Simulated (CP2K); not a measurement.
# CH6AlNO (SMILES [CH3][Al]([NH2])[OH]): B3LYP/6-31G(d) (spherical functions)

Aim: the energy change on altering one bond length of CH6AlNO at B3LYP/6-31G* (spherical functions), from 2 runs. 

The results are computed with CP2K 2026.2.

3 further runs of the same task are left out: 2 that didn't finish, 1 set aside as unsound or not needed. Runs told in other sessions of the task aren't counted.

### 1 The molecule

CH6AlNO has 10 atoms, charge 0, and is taken as a singlet. SMILES: `[CH3][Al]([NH2])[OH]`. The coordinates come from a PBE0-D4/def2-TZVP relaxation. This is one conformer, not always the lowest.

Bond lengths: C1–Al2 1.941 Å, Al2–N3 1.771 Å, Al2–O4 1.701 Å, C1–H5 1.094 Å, C1–H6 1.094 Å, C1–H7 1.093 Å, N3–H8 1.007 Å, N3–H9 1.006 Å, O4–H10 0.955 Å. Some angles: C1–Al2–N3 121.8°, C1–Al2–O4 118.1°, N3–Al2–O4 120.1°, Al2–C1–H5 111.0°, Al2–C1–H6 110.9°, Al2–C1–H7 112.4°, Al2–N3–H8 123.8°, Al2–N3–H9 126.3°, Al2–O4–H10 124.7°, H5–C1–H6 106.7°.

### 2 A single-point energy at B3LYP/6-31G(d) (spherical functions)

Contents of mol.inp:

```
&GLOBAL
  PROJECT mol
  RUN_TYPE ENERGY
  PRINT_LEVEL MEDIUM
&END GLOBAL

&FORCE_EVAL
  METHOD QS
  &DFT
    BASIS_SET_FILE_NAME ./6_31gs.basis
    POTENTIAL_FILE_NAME POTENTIAL
    &QS
      METHOD GAPW
      EPS_DEFAULT 1.0E-10
    &END QS
    &MGRID
      CUTOFF 280
      REL_CUTOFF 50
      NGRIDS 4
    &END MGRID
    &POISSON
      PERIODIC NONE
      POISSON_SOLVER MULTIPOLE
    &END POISSON
    &SCF
      SCF_GUESS ATOMIC
      EPS_SCF 1.0E-06
      MAX_SCF 40
      &OT
        MINIMIZER DIIS
        PRECONDITIONER FULL_ALL
      &END OT
      &OUTER_SCF
        EPS_SCF 1.0E-06
        MAX_SCF 5
      &END OUTER_SCF
    &END SCF
    ! exchange and correlation
    &XC
      &XC_FUNCTIONAL
        &HYB_GGA_XC_B3LYP
        &END HYB_GGA_XC_B3LYP
      &END XC_FUNCTIONAL
      &HF
        FRACTION 0.2
        &SCREENING
          EPS_SCHWARZ 1.0E-10
        &END SCREENING
        &MEMORY
          MAX_MEMORY 1050
        &END MEMORY
      &END HF
    &END XC
    &PRINT
      &MOMENTS
        PERIODIC F
        REFERENCE COM
        MAX_MOMENT 1
      &END MOMENTS
      &MO_CUBES
        NLUMO 5
        NHOMO -1
        WRITE_CUBE F
      &END MO_CUBES
      &LOWDIN ON
      &END LOWDIN
      &HIRSHFELD OFF
      &END HIRSHFELD
      &MO_MOLDEN ON
        NDIGITS 8
        NLUMO 5
      &END MO_MOLDEN
    &END PRINT
  &END DFT
  &SUBSYS
    &CELL
      ABC 11.6 11.2 9.4
      PERIODIC NONE
    &END CELL
    &COORD
      SCALED T
      C    0.37243534   0.60063393   0.48640957
      Al   0.51178017   0.50499107   0.47853723
      N    0.52362500   0.36734821   0.57010106
      O    0.62434052   0.55707143   0.38061170
      H    0.34040948   0.62005357   0.37945213
      H    0.38895259   0.68672321   0.53745213
      H    0.30332328   0.55654464   0.54540957
      H    0.46006466   0.33186607   0.62956915
      H    0.59291810   0.31327679   0.57145213
      H    0.69667672   0.51735714   0.37043085
    &END COORD
    &KIND C
      BASIS_SET 6-31Gs
      POTENTIAL ALL
      LEBEDEV_GRID 194
      RADIAL_GRID 100
    &END KIND
    &KIND Al
      BASIS_SET 6-31Gs
      POTENTIAL ALL
      LEBEDEV_GRID 194
      RADIAL_GRID 100
    &END KIND
    &KIND N
      BASIS_SET 6-31Gs
      POTENTIAL ALL
      LEBEDEV_GRID 194
      RADIAL_GRID 100
    &END KIND
    &KIND O
      BASIS_SET 6-31Gs
      POTENTIAL ALL
      LEBEDEV_GRID 194
      RADIAL_GRID 100
    &END KIND
    &KIND H
      BASIS_SET 6-31Gs
      POTENTIAL ALL
      LEBEDEV_GRID 194
      RADIAL_GRID 100
    &END KIND
  &END SUBSYS
&END FORCE_EVAL
```

On the command line:

```
$ OMP_NUM_THREADS=1 cp2k.psmp mol.inp > mol.out
```

The program printed:

```text
CP2K| version string:                                       CP2K version 2026.2
[...]
 GLOBAL| Method name                                                        CP2K
[...]
 GLOBAL| Run type                                                         ENERGY
[...]
 DFT| Spin restricted Kohn-Sham (RKS) calculation                            RKS
 DFT| Multiplicity                                                             1
[...]
 DFT| Charge                                                                   0
[...]
 FUNCTIONAL| HYB_GGA_XC_B3LYP:
[...]
 QS| Method:                                                                GAPW
[...]
 QS| Density cutoff [a.u.]:                                                140.0
[...]
 QS| Relative density cutoff [a.u.]:                                        25.0
[...]
                             - Atoms:                                         10
[...]
                             - Spherical basis functions:                     72
[...]
 Number of electrons:                                                         40
[...]
     1 OT DIIS     0.15E+00    6.2     0.33830105      -395.7700576232 -3.96E+02
[...]
    37 OT DIIS     0.15E+00    1.8     0.00000096      -414.2113552683 -1.98E-09
  *** SCF run converged in    37 steps ***
[...]
  Overlap energy of the core charge distribution:               0.00000296043106
  Self energy of the core charge distribution:               -264.22755358728824
  Core Hamiltonian energy:                                   -150.69066455801752
  Hartree energy:                                              80.23420223841873
  Exchange-correlation energy:                                -12.25292165351997
  Hartree-Fock Exchange energy:                                -8.08965202053065
[...]
                     Mulliken Population Analysis
 #  Atom  Element  Kind  Atomic population                           Net charge
       1     C        1          6.705610                             -0.705610
       2     Al       2         12.170374                              0.829626
       3     N        3          7.895075                             -0.895075
       4     O        4          8.765745                             -0.765745
       5     H        5          0.833172                              0.166828
       6     H        5          0.834789                              0.165211
       7     H        5          0.843486                              0.156514
       8     H        5          0.678887                              0.321113
       9     H        5          0.682592                              0.317408
      10     H        5          0.590270                              0.409730
 # Total charge                             40.000000                  0.000000
[...]
  Dipole moment [Debye]
    X=  0.4659797E+00 Y= -0.1801210E+01 Z=  0.8916188E+00  Total=      2.0631233
[...]
 HOMO - LUMO gap [eV] :    6.929191
 ENERGY| Total FORCE_EVAL ( QS ) energy [hartree]           -414.211355268277543
[...]
```

Run time: 73 s. Hardware: 1 thread of Arm Neoverse V1, shared host; peak memory 0.67 GiB.

### 3 The distorted shape at the same level

Contents of molecule.inp:

```
&GLOBAL
  PROJECT_NAME molecule
  RUN_TYPE ENERGY
  PRINT_LEVEL MEDIUM
&END GLOBAL
&FORCE_EVAL
  METHOD QS
  &DFT
    BASIS_SET_FILE_NAME ./6_31gs.basis
    POTENTIAL_FILE_NAME POTENTIAL
    CHARGE 0
    MULTIPLICITY 1
    ! Quickstep
    &QS
      METHOD GAPW
      EPS_DEFAULT 1.0E-10
    &END QS
    &MGRID
      CUTOFF 280
      REL_CUTOFF 50
      NGRIDS 4
    &END MGRID
    &POISSON
      PERIODIC NONE
      POISSON_SOLVER MULTIPOLE
    &END POISSON
    ! self-consistent field
    &SCF
      SCF_GUESS ATOMIC
      EPS_SCF 1.0E-07
      MAX_SCF 100
      ADDED_MOS 10
      &DIAGONALIZATION
        ALGORITHM STANDARD
      &END DIAGONALIZATION
      &MIXING
        METHOD DIRECT_P_MIXING
        ALPHA 0.4
      &END MIXING
    &END SCF
    &XC
      &XC_FUNCTIONAL
        &HYB_GGA_XC_B3LYP
        &END HYB_GGA_XC_B3LYP
      &END XC_FUNCTIONAL
      ! exact exchange
      &HF
        FRACTION 0.2
        &SCREENING
          EPS_SCHWARZ 1.0E-10
          SCREEN_ON_INITIAL_P F
        &END SCREENING
        &INTERACTION_POTENTIAL
          POTENTIAL_TYPE COULOMB
        &END INTERACTION_POTENTIAL
        &MEMORY
          MAX_MEMORY 1050
        &END MEMORY
      &END HF
    &END XC
    &PRINT
      &MOMENTS
        PERIODIC F
        REFERENCE COM
        MAX_MOMENT 1
      &END MOMENTS
      &MO ON
        ENERGIES T
        OCCUPATION_NUMBERS T
        NDIGITS 6
        &EACH
          QS_SCF 0
        &END EACH
        ADD_LAST NUMERIC
      &END MO
      &LOWDIN ON
      &END LOWDIN
      &HIRSHFELD OFF
      &END HIRSHFELD
      &MO_MOLDEN ON
        NDIGITS 8
      &END MO_MOLDEN
    &END PRINT
  &END DFT
  ! atoms, cell and kinds
  &SUBSYS
    ! vacuum box
    &CELL
      ABC [angstrom] 11.6 11.2 10.2
      PERIODIC NONE
    &END CELL
    &COORD
      UNIT bohr
      C     -1.8124571     1.6731767     1.3688968
      Al     1.2420962    -0.3510979     1.2290571
      N      1.5017446    -3.2642997     2.8555444
      O      3.7095116     0.7511794    -0.5104358
      H     -3.0760962     2.4129913    -2.0509198
      H     -1.4503856     3.4952507     2.2755874
      H     -3.3274505     0.7400300     2.4169389
      H      0.1084495    -4.0152768     3.9119013
      H      3.0207064    -4.4087178     2.8795439
      H      5.2951808    -0.0893708    -0.6912826
    &END COORD
    &TOPOLOGY
      &CENTER_COORDINATES
      &END CENTER_COORDINATES
    &END TOPOLOGY
    &KIND C
      BASIS_SET 6-31Gs
      POTENTIAL ALL
      LEBEDEV_GRID 194
      RADIAL_GRID 100
    &END KIND
    &KIND Al
      BASIS_SET 6-31Gs
      POTENTIAL ALL
      LEBEDEV_GRID 194
      RADIAL_GRID 100
    &END KIND
    &KIND N
      BASIS_SET 6-31Gs
      POTENTIAL ALL
      LEBEDEV_GRID 194
      RADIAL_GRID 100
    &END KIND
    &KIND O
      BASIS_SET 6-31Gs
      POTENTIAL ALL
      LEBEDEV_GRID 194
      RADIAL_GRID 100
    &END KIND
    &KIND H
      BASIS_SET 6-31Gs
      POTENTIAL ALL
      LEBEDEV_GRID 194
      RADIAL_GRID 100
    &END KIND
  &END SUBSYS
&END FORCE_EVAL
```

On the command line:

```
$ OMP_NUM_THREADS=1 cp2k.psmp -i molecule.inp > molecule.out 2>&1
```

The program printed, cut to the lines that bear on the results:

```text
CP2K| version string:                                       CP2K version 2026.2
[...]
 GLOBAL| Method name                                                        CP2K
[...]
 GLOBAL| Run type                                                         ENERGY
[...]
 DFT| Spin restricted Kohn-Sham (RKS) calculation                            RKS
 DFT| Multiplicity                                                             1
[...]
 DFT| Charge                                                                   0
[...]
 FUNCTIONAL| HYB_GGA_XC_B3LYP:
[...]
 QS| Method:                                                                GAPW
[...]
 QS| Density cutoff [a.u.]:                                                140.0
[...]
 QS| Relative density cutoff [a.u.]:                                        25.0
[...]
                             - Atoms:                                         10
[...]
                             - Spherical basis functions:                     72
[...]
 Number of electrons:                                                         40
[...]
     1 P_Mix/Diag. 0.40E+00    6.4     0.67830012      -414.3082771518 -4.14E+02
[...]
    16 DIIS/Diag.  0.11E-06    1.9     0.00000003      -414.0881473784 -1.14E-13
  *** SCF run converged in    16 steps ***
[...]
  Overlap energy of the core charge distribution:               0.00000216265703
  Self energy of the core charge distribution:               -264.22755358728824
  Core Hamiltonian energy:                                   -151.03409663412501
  Hartree energy:                                              80.57220946961384
  Exchange-correlation energy:                                -12.12608851860022
  Hartree-Fock Exchange energy:                                -8.05102185217383
[...]
                     Mulliken Population Analysis
 #  Atom  Element  Kind  Atomic population                           Net charge
       1     C        1          6.515104                             -0.515104
       2     Al       2         12.189540                              0.810460
       3     N        3          7.893860                             -0.893860
       4     O        4          8.761889                             -0.761889
[...]
  Dipole moment [Debye]
    X=  0.8368927E+00 Y= -0.2081534E+01 Z=  0.1871385E+01  Total=      2.9215160
 ENERGY| Total FORCE_EVAL ( QS ) energy [hartree]           -414.088147378410440
[...]
```

Wall time 37 s (1 thread of Arm Neoverse V1, shared host); peak memory 0.73 GiB.

### 4 Outcome

At B3LYP/6-31G* (spherical functions):

```
                                                         quantity          value
                                        first shape: total energy  -414.21136 Eh
                                       first shape: dipole moment         2.06 D
                                         first shape: HOMO energy       -6.61 eV
                                         first shape: LUMO energy        0.32 eV
                                       first shape: HOMO–LUMO gap        6.93 eV
                                    distorted shape: total energy  -414.08815 Eh
                                   distorted shape: dipole moment         2.92 D
                                     distorted shape: HOMO energy       -6.76 eV
                                     distorted shape: LUMO energy       -1.72 eV
                                   distorted shape: HOMO–LUMO gap        5.04 eV
energy change with the C1–H5 bond stretched from 1.094 to 1.969 Å       3.353 eV
```

**Reading.** With the C1–H5 bond stretched from 1.094 to 1.969 Å the energy rises by 3.35 eV (323 kJ/mol). The first shape isn't relaxed at this level, so the change isn't measured from a minimum. A restricted reference can't describe the breaking bond well at this length.
